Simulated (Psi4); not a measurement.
# BBrCl2 (bromodichloroborane): wB97M-V/cc-pVDZ

Aim: the vertical singlet–triplet gap of BBrCl2 (bromodichloroborane) at wB97M-V/cc-pVDZ, from 2 runs. 

The results are computed with Psi4 1.11.

12 further runs of the same task are left out: 11 that didn't finish, 1 set aside as unsound or not needed.

### Step 1. The structure to begin with

The species is BBrCl2 (4 atoms), meant as a singlet with charge 0. SMILES: `ClB(Cl)Br`. Geometry: relaxed at PBE0-D4/def2-TZVP.

Bond lengths: Cl1–B2 1.735 Å, B2–Cl3 1.735 Å, B2–Br4 1.901 Å. Angles: Cl1–B2–Cl3 120.1°, Cl1–B2–Br4 119.9°, Cl3–B2–Br4 119.9°.

### Step 2. The energy at wB97M-V/cc-pVDZ

bbrcl2.xyz

```xyz
4
BBrCl2
Cl     0.582100     0.666000     1.510800
B      0.037200    -0.038100     0.022100
Cl     0.444300    -1.679200    -0.365600
Br    -1.008100     0.991100    -1.187600
```

run.py

```python
import numpy as np
from ase.calculators.psi4 import Psi4
from ase.io import read

mol = read('bbrcl2.xyz')
calc = Psi4(atoms=mol, method='wb97m-v', basis='cc-pVDZ', memory='1600MB', num_threads=1, charge=0, multiplicity=1, label='psi4-calc', reference='rks')
calc.psi4.set_options({'puream': True, 'e_convergence': 1e-09, 'd_convergence': 1e-08, 'scf_type': 'pk', 'dft_radial_points': 99, 'dft_spherical_points': 590})
mol.calc = calc

print(f'energy: {mol.get_potential_energy():.6f} eV')
```

The run is started by

```sh
$ python run.py
```

psi4-calc.dat:

```text
[...]
  Running in c1 symmetry.
[...]
  Nuclear repulsion =  351.409229119585689
[...]
  Multiplicity = 1
[...]
  Nalpha       = 37
  Nbeta        = 37
[...]
    Number of basis functions: 77
[...]
   @RKS iter   1: -3519.18830103841401   -1.32717e+00   7.54500e-03 ADIIS/DIIS
[...]
   @RKS iter  11: -3519.31427332429803   -1.50067e-11   5.54505e-09 DIIS
[...]
    Orbital Energies [Eh]
    ---------------------
    Doubly Occupied:
       1A   -483.553763     2A   -101.904325     3A   -101.904308
       4A    -62.859959     5A    -56.547393     6A    -56.545833
       7A    -56.545199     8A     -9.671822     9A     -9.671776
      10A     -8.927354    11A     -7.374237    12A     -7.374218
      13A     -7.369155    14A     -7.369136    15A     -7.367264
      16A     -7.367244    17A     -7.063010    18A     -6.711275
      19A     -6.703953    20A     -6.701571    21A     -2.789172
      22A     -2.787164    23A     -2.785344    24A     -2.779568
      25A     -2.779451    26A     -1.011948    27A     -0.970015
      28A     -0.920913    29A     -0.631624    30A     -0.553701
      31A     -0.540885    32A     -0.507901    33A     -0.442642
      34A     -0.438779    35A     -0.438002    36A     -0.413755
[...]
  @RKS Final Energy: -3519.31427332429803
   => Energetics <=
    Nuclear Repulsion Energy =            351.4092291195856887
    One-Electron Energy =               -5585.9696575385369215
    Two-Electron Energy =                1834.5172581096355771
    DFT Exchange-Correlation Energy =    -119.5767424095611204
    Empirical Dispersion Energy =           0.0000000000000000
    VV10 Nonlocal Energy =                  0.3056393945790185
    Total Energy =                      -3519.3142733242975737
[...]
 Multipole Moments:
 ------------------------------------------------------------------------------------
     Multipole            Electronic (a.u.)      Nuclear  (a.u.)        Total (a.u.)
 ------------------------------------------------------------------------------------
 L = 1.  Multiply by 2.5417464519 to convert [e a0] to [Debye]
 Dipole X            :         -4.4775351            4.4863051            0.0087700
 Dipole Y            :          4.4081642           -4.4166878           -0.0085236
 Dipole Z            :         -5.1804177            5.1907745            0.0103568
 Magnitude           :                                                    0.0160259
[...]
```

On the terminal:

```text
energy: -95765.419232 eV
```

Wall time 1.9 min (1 thread of Intel Xeon Platinum 8259CL at 2.50GHz (Skylake/Cascade Lake), shared host); peak memory 1.1 GiB.

### Step 3. The triplet at the same level

job.py

```python
import psi4

psi4.set_memory(1600000000)
psi4.set_num_threads(1)
psi4.core.set_output_file('psi4.out', False)

molecule = psi4.geometry("""
0 3
Cl     0.582100     0.666000     1.510800
B      0.037200    -0.038100     0.022100
Cl     0.444300    -1.679200    -0.365600
Br    -1.008100     0.991100    -1.187600
units angstrom
symmetry c1
no_reorient
no_com
""")

psi4.set_options({
    'basis': 'cc-pVDZ',
    'reference': 'uks',
    'puream': True,
    'e_convergence': 1e-09,
    'd_convergence': 1e-08,
    'scf_type': 'pk',
    'dft_radial_points': 99,
    'dft_spherical_points': 590,
    'maxiter': 200,
})

energy_value = psi4.energy("wb97m-v", molecule=molecule)
print('E =', round(energy_value, 9))
```

The run is started by

```sh
$ python job.py
```

psi4.out:

```text
[...]
  Running in c1 symmetry.
[...]
  Nuclear repulsion =  351.409229119585689
[...]
  Multiplicity = 3
[...]
  Nalpha       = 38
  Nbeta        = 36
[...]
    Number of basis functions: 77
[...]
   @UKS iter   1: -3518.98630643932302   -1.12517e+00   7.04634e-03 DIIS/ADIIS
[...]
   @UKS iter  16: -3519.10266033327980   -8.18545e-12   6.80656e-09 DIIS
[...]
   @S^2 Observed:                2.005996555E+00
[...]
    Orbital Energies [Eh]
    ---------------------
    Alpha Occupied:
       1A   -483.622970     2A   -101.895256     3A   -101.895237
       4A    -62.927243     5A    -56.617111     6A    -56.613392
       7A    -56.611991     8A     -9.660687     9A     -9.660646
      10A     -8.994623    11A     -7.362402    12A     -7.362384
      13A     -7.360658    14A     -7.360640    15A     -7.356579
      16A     -7.356563    17A     -6.963348    18A     -6.781363
      19A     -6.772657    20A     -6.765353    21A     -2.858788
      22A     -2.857466    23A     -2.851724    24A     -2.845554
      25A     -2.844854    26A     -1.004742    27A     -0.964973
      28A     -0.955414    29A     -0.627907    30A     -0.547245
      31A     -0.546086    32A     -0.504467    33A     -0.473668
      34A     -0.450623    35A     -0.444980    36A     -0.434609
[...]
  @UKS Final Energy: -3519.10266033327980
   => Energetics <=
    Nuclear Repulsion Energy =            351.4092291195856887
    One-Electron Energy =               -5584.4404630892768182
    Two-Electron Energy =                1833.1803464631491352
    DFT Exchange-Correlation Energy =    -119.5571379738269400
    Empirical Dispersion Energy =           0.0000000000000000
    VV10 Nonlocal Energy =                  0.3053651470894881
    Total Energy =                      -3519.1026603332793457
[...]
 Multipole Moments:
 ------------------------------------------------------------------------------------
     Multipole            Electronic (a.u.)      Nuclear  (a.u.)        Total (a.u.)
 ------------------------------------------------------------------------------------
 L = 1.  Multiply by 2.5417464519 to convert [e a0] to [Debye]
 Dipole X            :         32.8449973          -33.3512095           -0.5062122
 Dipole Y            :        -32.1438436           32.6423732            0.4985296
 Dipole Z            :         40.9635523          -41.5495973           -0.5860450
 Magnitude           :                                                    0.9209948
[...]
```

On the terminal:

```text
E = -3519.102660333
```

Run time: 2.4 min. Hardware: 1 thread of Intel Xeon Platinum 8259CL at 2.50GHz (Skylake/Cascade Lake), shared host; peak memory 1.1 GiB.

### Step 4. Outcome

At wB97M-V/cc-pVDZ:

| quantity | value |
| --- | --- |
| singlet: total energy | -3519.31427 Eh |
| singlet: dipole moment | 0.04 D |
| singlet: HOMO energy | -10.77 eV |
| singlet: LUMO energy | 0.48 eV |
| singlet: HOMO–LUMO gap | 11.25 eV |
| triplet: total energy | -3519.10266 Eh |
| triplet: dipole moment | 2.34 D |
| triplet: HOMO energy (highest over α and β) | -5.25 eV |
| triplet: ⟨S²⟩ | 2.006 |
| vertical energy of the triplet above the singlet | 5.758 eV |

**Reading.** At this shape the triplet lies 5.76 eV (133 kcal/mol) above the singlet.
